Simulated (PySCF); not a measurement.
# FeH12O6 (+3): ligand-field states, spin distribution, part 2 of 2

PySCF 2.14.0. Atoms count from 0.

### 7 Spin distribution: unrestricted DFT, spin states

Job settings and geometry (Å):

```
{"job": {"kind": "spin", "xc": "PBE0"}, "charge": 3, "metal": "Fe", "open_shell": "d5"}
Fe     0.000000     0.000000     0.000000
O     -0.000000     2.000223    -0.000000
H     -0.000000     2.565097     0.790680
H     -0.000000     2.565097    -0.790680
O      0.000000    -2.000223     0.000000
H      0.000000    -2.565097     0.790680
H      0.000000    -2.565097    -0.790680
O      0.000000     0.000000     2.000223
H      0.790680     0.000000     2.565097
H     -0.790680    -0.000000     2.565097
O     -0.000000    -0.000000    -2.000223
H      0.790680     0.000000    -2.565097
H     -0.790680    -0.000000    -2.565097
O      2.000223     0.000000     0.000000
H      2.565097     0.790680     0.000000
H      2.565097    -0.790680     0.000000
O     -2.000223    -0.000000    -0.000000
H     -2.565097     0.790680    -0.000000
H     -2.565097    -0.790680    -0.000000
```

With the program's defaults for keys left out, this is: unrestricted DFT energies of the spin multiplicities at one geometry, beside CASSCF and NEVPT2 of the metal shell.

Log:

```text
multiplicity 6
final grid: 144968 points
cycle   1  E = -1730.1305289551  dE = -1.900e-02  |g| = 3.072e-01  |ddm| = 4.827e-01
cycle   2  E = -1730.0782171293  dE =  5.231e-02  |g| = 5.559e-01  |ddm| = 4.438e-01
cycle   3  E = -1730.1566308883  dE = -7.841e-02  |g| = 2.873e-02  |ddm| = 2.582e-01
cycle   4  E = -1730.1569100898  dE = -2.792e-04  |g| = 1.108e-02  |ddm| = 2.826e-02
cycle   5  E = -1730.1569500916  dE = -4.000e-05  |g| = 3.575e-03  |ddm| = 7.473e-03
cycle   6  E = -1730.1569550487  dE = -4.957e-06  |g| = 4.351e-04  |ddm| = 2.846e-03
cycle   7  E = -1730.1569552016  dE = -1.529e-07  |g| = 1.296e-04  |ddm| = 6.432e-04
converged SCF energy = -1730.1569552016
multiplicity 2
final grid: 144968 points
cycle   1  E = -1730.0235655486  dE = -1.827e-02  |g| = 4.669e-01  |ddm| = 5.720e-01
cycle   2  E = -1729.7686500350  dE =  2.549e-01  |g| = 1.107e+00  |ddm| = 7.025e-01
cycle   3  E = -1730.0844687739  dE = -3.158e-01  |g| = 6.850e-02  |ddm| = 4.501e-01
cycle   4  E = -1730.0863293018  dE = -1.861e-03  |g| = 1.891e-02  |ddm| = 6.149e-02
cycle   5  E = -1730.0866049285  dE = -2.756e-04  |g| = 9.614e-03  |ddm| = 1.997e-02
cycle   6  E = -1730.0868654015  dE = -2.605e-04  |g| = 6.720e-03  |ddm| = 2.320e-02
cycle   7  E = -1730.0871627493  dE = -2.973e-04  |g| = 6.360e-03  |ddm| = 2.794e-02
cycle   8  E = -1730.0872863724  dE = -1.236e-04  |g| = 6.311e-03  |ddm| = 1.162e-02
cycle   9  E = -1730.0873266298  dE = -4.026e-05  |g| = 6.313e-03  |ddm| = 3.790e-03
cycle  10  E = -1730.0859373797  dE =  1.389e-03  |g| = 6.569e-03  |ddm| = 1.341e-01
cycle  11  E = -1730.0856484460  dE =  2.889e-04  |g| = 5.956e-03  |ddm| = 3.033e-02
cycle  12  E = -1730.0832662619  dE =  2.382e-03  |g| = 1.750e-02  |ddm| = 2.546e-01
cycle  13  E = -1730.0840467445  dE = -7.805e-04  |g| = 2.135e-02  |ddm| = 1.020e-01
cycle  14  E = -1730.0823488833  dE =  1.698e-03  |g| = 3.190e-02  |ddm| = 1.601e-01
cycle  15  E = -1730.0837148339  dE = -1.366e-03  |g| = 2.063e-02  |ddm| = 1.178e-01
cycle  16  E = -1730.0836115087  dE =  1.033e-04  |g| = 9.618e-03  |ddm| = 4.712e-02
cycle  17  E = -1730.0827945073  dE =  8.170e-04  |g| = 1.532e-02  |ddm| = 8.062e-02
cycle  18  E = -1730.0842509825  dE = -1.456e-03  |g| = 9.477e-03  |ddm| = 1.616e-01
cycle  19  E = -1730.0852212953  dE = -9.703e-04  |g| = 1.002e-02  |ddm| = 1.170e-01
cycle  20  E = -1730.0853071483  dE = -8.585e-05  |g| = 1.027e-02  |ddm| = 1.010e-02
cycle  21  E = -1730.0847499987  dE =  5.571e-04  |g| = 1.047e-02  |ddm| = 8.069e-02
cycle  22  E = -1730.0854465868  dE = -6.966e-04  |g| = 1.633e-02  |ddm| = 1.875e-01
cycle  23  E = -1730.0841094507  dE =  1.337e-03  |g| = 1.265e-02  |ddm| = 1.338e-01
cycle  24  E = -1730.0820414970  dE =  2.068e-03  |g| = 1.704e-02  |ddm| = 2.651e-01
cycle  25  E = -1730.0821325589  dE = -9.106e-05  |g| = 1.579e-02  |ddm| = 8.695e-03
cycle  26  E = -1730.0808688879  dE =  1.264e-03  |g| = 2.592e-02  |ddm| = 9.982e-02
cycle  27  E = -1730.0811659483  dE = -2.971e-04  |g| = 2.533e-02  |ddm| = 2.164e-01
cycle  28  E = -1730.0843954528  dE = -3.230e-03  |g| = 9.764e-03  |ddm| = 2.242e-01
cycle  29  E = -1730.0836972221  dE =  6.982e-04  |g| = 9.040e-03  |ddm| = 9.515e-02
cycle  30  E = -1730.0826018987  dE =  1.095e-03  |g| = 1.523e-02  |ddm| = 2.525e-01
cycle  31  E = -1730.0827676300  dE = -1.657e-04  |g| = 1.176e-02  |ddm| = 9.274e-02
cycle  32  E = -1730.0830020170  dE = -2.344e-04  |g| = 9.775e-03  |ddm| = 2.932e-02
cycle  33  E = -1730.0829104953  dE =  9.152e-05  |g| = 1.013e-02  |ddm| = 2.641e-02
cycle  34  E = -1730.0827349690  dE =  1.755e-04  |g| = 9.758e-03  |ddm| = 3.171e-02
cycle  35  E = -1730.0824146574  dE =  3.203e-04  |g| = 1.278e-02  |ddm| = 5.232e-02
cycle  36  E = -1730.0825299218  dE = -1.153e-04  |g| = 1.886e-02  |ddm| = 1.610e-01
cycle  37  E = -1730.0830472336  dE = -5.173e-04  |g| = 8.988e-03  |ddm| = 2.112e-01
cycle  38  E = -1730.0823793789  dE =  6.679e-04  |g| = 1.049e-02  |ddm| = 1.210e-01
cycle  39  E = -1730.0825365171  dE = -1.571e-04  |g| = 9.739e-03  |ddm| = 2.700e-02
cycle  40  E = -1730.0827132684  dE = -1.768e-04  |g| = 9.557e-03  |ddm| = 2.283e-02
SCF not converged, last energy = -1730.0827132684
restart with level shift 0.25
final grid: 144968 points
cycle   1  E = -1730.0706448434  dE = -6.535e-02  |g| = 1.815e-01  |ddm| = 3.876e-01
cycle   2  E = -1730.0722475481  dE = -1.603e-03  |g| = 2.314e-01  |ddm| = 1.929e-01
cycle   3  E = -1730.0847692808  dE = -1.252e-02  |g| = 2.625e-02  |ddm| = 8.445e-02
cycle   4  E = -1730.0857013235  dE = -9.320e-04  |g| = 2.086e-02  |ddm| = 3.659e-02
cycle   5  E = -1730.0861303052  dE = -4.290e-04  |g| = 1.144e-02  |ddm| = 2.378e-02
cycle   6  E = -1730.0863825952  dE = -2.523e-04  |g| = 7.260e-03  |ddm| = 1.905e-02
cycle   7  E = -1730.0866120737  dE = -2.295e-04  |g| = 6.335e-03  |ddm| = 1.905e-02
cycle   8  E = -1730.0867961621  dE = -1.841e-04  |g| = 5.572e-03  |ddm| = 1.639e-02
cycle   9  E = -1730.0870262230  dE = -2.301e-04  |g| = 5.421e-03  |ddm| = 2.113e-02
cycle  10  E = -1730.0872116346  dE = -1.854e-04  |g| = 5.381e-03  |ddm| = 1.734e-02
...
cycle  28  E = -1730.0905774796  dE = -1.545e-05  |g| = 1.559e-03  |ddm| = 1.050e-02
cycle  29  E = -1730.0905855731  dE = -8.094e-06  |g| = 1.162e-03  |ddm| = 6.434e-03
cycle  30  E = -1730.0905915917  dE = -6.019e-06  |g| = 9.630e-04  |ddm| = 5.606e-03
cycle  31  E = -1730.0905968178  dE = -5.226e-06  |g| = 7.751e-04  |ddm| = 4.654e-03
cycle  32  E = -1730.0905998647  dE = -3.047e-06  |g| = 6.509e-04  |ddm| = 2.721e-03
cycle  33  E = -1730.0906023593  dE = -2.495e-06  |g| = 5.928e-04  |ddm| = 2.039e-03
cycle  34  E = -1730.0906043180  dE = -1.959e-06  |g| = 5.935e-04  |ddm| = 1.624e-03
cycle  35  E = -1730.0906060651  dE = -1.747e-06  |g| = 5.989e-04  |ddm| = 1.462e-03
cycle  36  E = -1730.0906070031  dE = -9.379e-07  |g| = 6.240e-04  |ddm| = 8.285e-04
level shift removed, Fock matrix diagonalised once more
converged SCF energy = -1730.0906070031
```

Wall time 2.8 min (1 thread of Arm Neoverse V2, shared host); peak memory 1.3 GiB.

Warnings kept with the result: spin contamination in a lower multiplicity.

### 8 Ligand-field states: state-averaged CASSCF (basis x2c-TZVPall) in water

The job, as its differences from that of step 7:

```diff
@@ -1,2 +1,2 @@
-{"job": {"kind": "spin", "xc": "PBE0"}, "charge": 3, "metal": "Fe", "open_shell": "d5"}
+{"job": {"kind": "lf", "basis": "x2c-TZVPall", "nevpt": true, "solvent": "water"}, "charge": 3, "metal": "Fe", "open_shell": "d5"}
 Fe     0.000000     0.000000     0.000000
```

Method: state-averaged CASSCF of the metal d shell, SC-NEVPT2 on the averaged canonical orbitals, state-interaction spin-orbit coupling.

Log:

```text
basis functions 306, electrons 83, active (5e, 5o)
stage 1: DIIS on the effective Fock matrix, level shift 0.30
cycle   1  E = -1726.5511002370  dE = -1.727e+03  max|g| = 6.572e-01
cycle   2  E = -1725.8087623061  dE =  7.423e-01  max|g| = 1.193e+00
cycle   3  E = -1726.4840843854  dE = -6.753e-01  max|g| = 1.407e+00
cycle   4  E = -1727.4306158581  dE = -9.465e-01  max|g| = 1.942e-01
cycle   5  E = -1727.5143731602  dE = -8.376e-02  max|g| = 8.570e-02
cycle   6  E = -1726.4728738860  dE =  1.041e+00  max|g| = 9.919e-01
cycle   7  E = -1725.0208708502  dE =  1.452e+00  max|g| = 1.092e+00
cycle   8  E = -1723.7902807734  dE =  1.231e+00  max|g| = 2.059e+00
cycle   9  E = -1722.7384710605  dE =  1.052e+00  max|g| = 2.362e+00
cycle  10  E = -1722.2113110270  dE =  5.272e-01  max|g| = 2.407e+00
cycle  11  E = -1721.8869687042  dE =  3.243e-01  max|g| = 2.159e+00
cycle  12  E = -1721.6495463646  dE =  2.374e-01  max|g| = 1.783e+00
cycle  13  E = -1721.9006339226  dE = -2.511e-01  max|g| = 2.283e+00
cycle  14  E = -1722.2231614368  dE = -3.225e-01  max|g| = 2.085e+00
cycle  15  E = -1722.5152708781  dE = -2.921e-01  max|g| = 1.999e+00
stage 2: quasi-Newton rotations from the point of smallest gradient
cycle  17  E = -1727.5334807360  dE = -1.911e-02  max|g| = 1.073e-01
cycle  18  E = -1727.5420934983  dE = -8.613e-03  max|g| = 8.136e-03
cycle  19  E = -1727.5422414327  dE = -1.479e-04  max|g| = 1.113e-03
cycle  20  E = -1727.5422502490  dE = -8.816e-06  max|g| = 4.395e-04
cycle  21  E = -1727.5422509158  dE = -6.668e-07  max|g| = 1.696e-04
cycle  22  E = -1727.5422509751  dE = -5.933e-08  max|g| = 2.193e-05
cycle  23  E = -1727.5422509790  dE = -3.886e-09  max|g| = 7.694e-06
converged average energy = -1727.5422509790

 mult deg   label        CASSCF/cm-1   NEVPT2/cm-1
   6   1   6Ag                 0.0           0.0
   4   3   4Tg             25541.6       19478.4
   2   3   2Tg             33792.0       24096.9
   4   3   4Tg             31172.1       26195.4
   4   1   4Ag             33580.4       30940.9
   4   2   4Eg             33905.6       31225.6
   4   3   4Tg             39801.8       34581.9
   2   4   2I              41223.0       35050.2
   2   3   2Tg             43179.9       37013.3
   4   2   4Eg             42040.5       37322.5
   2   2   2Eg             45227.2       39661.6
   2   3   2Tg             51830.1       43727.2
   4   3   4Tg             46505.5       44199.3
   2   1   2Ag             47895.7       44914.1
   2   2   2Eg             51299.8       45447.0
   2   3   2Tg             50955.8       46490.8
   2   3   2Tg             55839.9       48427.1
   4   1   4Ag             56104.1       49284.9
   2   1   2Ag             59024.8       51448.4
   2   2   2Eg             59287.3       52936.6
   2   3   2Tg             58707.2       53278.3
   4   3   4Tg             58812.9       53416.4
   2   3   2Tg             61993.2       54146.1
   2   1   2Ag             60388.9       56259.6
   2   3   2Tg             61807.6       56293.9
   4   3   4Tg             62574.5       58729.0
   2   1   2Ag             70844.6       61073.2
   2   2   2Eg             66197.3       61642.7
   2   3   2Tg             66803.4       62558.6
   2   3   2Tg             68669.1       63209.1
   2   3   2Tg             66870.9       63457.7
   2   1   2Ag             69487.1       63810.1
   2   2   2Eg             82613.9       73863.0
   2   3   2Tg             75409.6       73997.6
   2   3   2Tg             83836.6       75270.4
   2   2   2Eg             88119.8       77186.6
   2   3   2Tg             90700.3       81228.1
   2   3   2Tg             92557.5       84135.1
   2   1   2Ag             94341.1       86456.2
   2   3   2Tg            110297.2       96433.9
   2   3   2Tg            119663.3      105366.8
   2   2   2Eg            121451.4      107681.2

spin-orbit levels / cm-1
      0.01  x6  6Ag 1.00
  19337.52  x2  4Tg 0.97
  19407.64  x4  4Tg 0.99
  19509.87  x4  4Tg 1.00
  19578.83  x2  4Tg 1.00
  23702.16  x2  2Tg 0.96
  24336.28  x4  2Tg 0.96
  26090.38  x2  4Tg 0.99
  26202.88  x4  4Tg 0.97
  26273.70  x2  4Tg 1.00
  26279.43  x4  4Tg 1.00
  30918.10  x4  4Ag 0.98
  31206.90  x2  4Eg 0.99
  31210.75  x4  4Eg 0.98
  31214.68  x2  4Eg 0.99
  34358.76  x4  4Tg 0.99
  34370.34  x2  4Tg 0.98
  34639.73  x2  4Tg 0.60 2I 0.39
  34725.39  x4  4Tg 0.99
```

It took 44 s on 1 thread of Arm Neoverse V2, shared host; peak memory 1.5 GiB.

From this job:

| quantity | value |
| --- | --- |
| spin-orbit constant ζ | 442 cm⁻¹ |

Powder susceptibility:

| T (K) | χT (cm³ K/mol) | μ(eff) |
| --- | --- | --- |
| 2 | 4.384 | 5.92 |
| 20 | 4.384 | 5.92 |
| 100 | 4.384 | 5.92 |
| 300 | 4.384 | 5.92 |

### 9 Ligand-field states: state-averaged CASSCF (avg hs) in water

The job, as its differences from that of step 8:

```diff
@@ -1,2 +1,2 @@
-{"job": {"kind": "lf", "basis": "x2c-TZVPall", "nevpt": true, "solvent": "water"}, "charge": 3, "metal": "Fe", "open_shell": "d5"}
+{"job": {"kind": "lf", "basis": {"metal": "x2c-TZVPall", "ligand": "x2c-SVPall"}, "nevpt": true, "solvent": "water", "avg": "hs"}, "charge": 3, "metal": "Fe", "open_shell": "d5"}
 Fe     0.000000     0.000000     0.000000
```

Level: state-averaged CASSCF of the metal d shell, SC-NEVPT2 on the averaged canonical orbitals, state-interaction spin-orbit coupling.

Log:

```text
basis functions 192, electrons 83, active (5e, 5o)
stage 1: DIIS on the effective Fock matrix, level shift 0.30
cycle   1  E = -1726.2490587042  dE = -1.726e+03  max|g| = 6.679e-01
cycle   2  E = -1726.8535625519  dE = -6.045e-01  max|g| = 5.816e-01
cycle   3  E = -1727.1349176644  dE = -2.814e-01  max|g| = 3.205e-01
cycle   4  E = -1727.1671957831  dE = -3.228e-02  max|g| = 1.782e-01
cycle   5  E = -1727.1908926371  dE = -2.370e-02  max|g| = 1.664e-01
cycle   6  E = -1726.8717202794  dE =  3.192e-01  max|g| = 6.160e-01
cycle   7  E = -1725.5956273636  dE =  1.276e+00  max|g| = 1.140e+00
cycle   8  E = -1724.6472702984  dE =  9.484e-01  max|g| = 1.223e+00
cycle   9  E = -1724.1548932072  dE =  4.924e-01  max|g| = 1.874e+00
cycle  10  E = -1723.4405132867  dE =  7.144e-01  max|g| = 1.960e+00
cycle  11  E = -1721.6085289012  dE =  1.832e+00  max|g| = 2.402e+00
cycle  12  E = -1720.0258978845  dE =  1.583e+00  max|g| = 2.264e+00
cycle  13  E = -1719.3676501137  dE =  6.582e-01  max|g| = 2.306e+00
cycle  14  E = -1720.6817926712  dE = -1.314e+00  max|g| = 2.158e+00
cycle  15  E = -1721.5476544298  dE = -8.659e-01  max|g| = 2.026e+00
stage 2: quasi-Newton rotations from the point of smallest gradient
cycle  17  E = -1727.2518126629  dE = -6.092e-02  max|g| = 5.565e-02
cycle  18  E = -1727.2595624697  dE = -7.750e-03  max|g| = 1.631e-02
cycle  19  E = -1727.2599916272  dE = -4.292e-04  max|g| = 3.975e-03
cycle  20  E = -1727.2600148723  dE = -2.325e-05  max|g| = 8.052e-04
cycle  21  E = -1727.2600163067  dE = -1.434e-06  max|g| = 2.950e-04
cycle  22  E = -1727.2600164970  dE = -1.903e-07  max|g| = 5.776e-05
cycle  23  E = -1727.2600165053  dE = -8.279e-09  max|g| = 3.479e-05
cycle  24  E = -1727.2600165063  dE = -9.777e-10  max|g| = 4.423e-06
converged average energy = -1727.2600165063

 mult deg   label        CASSCF/cm-1   NEVPT2/cm-1
   6   1   6Ag                 0.0           0.0
   4   3   4Tg             27351.8       20916.6
   2   3   2Tg             36440.5       26646.7
   4   3   4Tg             32946.1       27516.9
   4   1   4Ag             35355.8       31673.6
   4   2   4Eg             35558.9       31933.2
   4   3   4Tg             41719.8       35366.1
   2   1   2Ag             43657.5       36678.9
   2   3   2Tg             43828.5       36917.8
   4   2   4Eg             44136.4       38119.9
   2   3   2Tg             45655.4       38708.2
   2   2   2Eg             47681.0       41320.1
   4   3   4Tg             48224.8       44421.3
   2   3   2Tg             54674.4       45370.1
   2   1   2Ag             50357.2       46033.6
   2   2   2Eg             53866.7       46550.1
   2   3   2Tg             53450.0       47539.1
   2   3   2Tg             58790.7       50072.4
   4   1   4Ag             59201.5       50649.5
   2   1   2Ag             62091.3       53057.2
   4   3   4Tg             61254.7       54108.9
   2   2   2Eg             62206.7       54191.3
   2   3   2Tg             61546.6       54477.3
   2   3   2Tg             65097.2       55496.7
   2   1   2Ag             63074.9       57300.3
   2   3   2Tg             64713.1       57489.6
   4   3   4Tg             65083.4       59136.5
   2   2   2Eg             68970.1       62559.6
   2   1   2Ag             74419.5       62629.5
   2   3   2Tg             69599.5       63226.7
   2   3   2Tg             69652.6       64053.8
   2   3   2Tg             71634.7       64067.0
   2   1   2Ag             72360.1       64284.2
   2   3   2Tg             77981.1       74044.3
   2   2   2Eg             86282.2       75003.6
   2   3   2Tg             87536.0       76423.3
   2   2   2Eg             92378.8       79093.4
   2   3   2Tg             94845.9       82723.3
   2   3   2Tg             96638.5       85351.0
   2   1   2Ag             98293.3       87458.0
   2   3   2Tg            115387.0       98285.6
   2   3   2Tg            125212.4      107284.7
   2   2   2Eg            126685.6      109276.5

spin-orbit levels / cm-1
      0.01  x6  6Ag 1.00
  20790.51  x2  4Tg 0.98
  20849.58  x4  4Tg 0.99
  20946.98  x4  4Tg 1.00
  21016.27  x2  4Tg 1.00
  26195.80  x2  2Tg 0.94 4Tg 0.04
  26786.33  x4  2Tg 0.81 4Tg 0.18
  27421.89  x2  4Tg 0.96 2Tg 0.04
  27601.08  x2  4Tg 1.00
  27601.59  x4  4Tg 0.95 2Tg 0.04
  27621.66  x4  4Tg 0.86 2Tg 0.14
  31656.45  x4  4Ag 0.99
  31916.00  x2  4Eg 0.99
  31921.88  x4  4Eg 0.99
  31927.42  x2  4Eg 0.99
  35133.16  x4  4Tg 0.99
  35150.52  x2  4Tg 0.99
  35515.73  x4  4Tg 1.00
  35614.47  x2  4Tg 0.90 2Ag 0.10
```

It took 18 s on 1 thread of Arm Neoverse V2, shared host; peak memory 0.97 GiB.

Key values:

| quantity | value |
| --- | --- |
| spin-orbit constant ζ | 460 cm⁻¹ |

Powder susceptibility:

| T (K) | χT (cm³ K/mol) | μ(eff) |
| --- | --- | --- |
| 2 | 4.385 | 5.92 |
| 20 | 4.385 | 5.92 |
| 100 | 4.385 | 5.92 |
| 300 | 4.385 | 5.92 |

### 10 The runs side by side

From the NEVPT2 states (cm⁻¹; the spread is that of the fitted one-electron ligand-field levels):

| step | setting | ground state | next state | orbital spread | Racah B | ζ | μ(eff), 300 K |
| --- | --- | --- | --- | --- | --- | --- | --- |
| 3 | as given | 6Ag | 4Tg at 19202 | 12235 | 1043 | 442 | 5.92 |
| 8 | basis x2c-TZVPall | 6Ag | 4Tg at 19478 | 12012 | 1039 | 442 | 5.92 |
| 9 | avg hs | 6Ag | 4Tg at 20917 | 11403 | 1052 | 460 | 5.92 |

### 11 Results

The summary covers parts 1 to 2.

```
                                                         quantity                 value
                             rotational constants (main isotopes)  1.61, 1.61, 1.61 GHz
   spin-orbit constant ζ (step 3, state-averaged CASSCF in water)              442 cm⁻¹
ground multiplicity, μ(eff) at 300 K (step 3, 6 donors at 2.00 Å)            6, 5.92 μB
ground multiplicity, μ(eff) at 300 K (step 8, 6 donors at 2.00 Å)            6, 5.92 μB
ground multiplicity, μ(eff) at 300 K (step 9, 6 donors at 2.00 Å)            6, 5.92 μB
```

In words: The optimisation took 4 steps and gained 0.123 eV; among the close pairs (by a distance rule), O10–H12 changed most, from 0.935 to 0.972 Å. The next job takes another geometry, as its input shows. No frequency check was run at this level, so the end point may be a saddle. In step 3, χT goes from 4.38 at 2 K to 4.38 cm³ K/mol at 300 K: nearly flat, so one level governs the whole range. The spread of the ligand-field levels runs from 11403 cm⁻¹ (avg hs) to 12235 cm⁻¹ (as given); μ(eff) at 300 K: 5.92 μB.
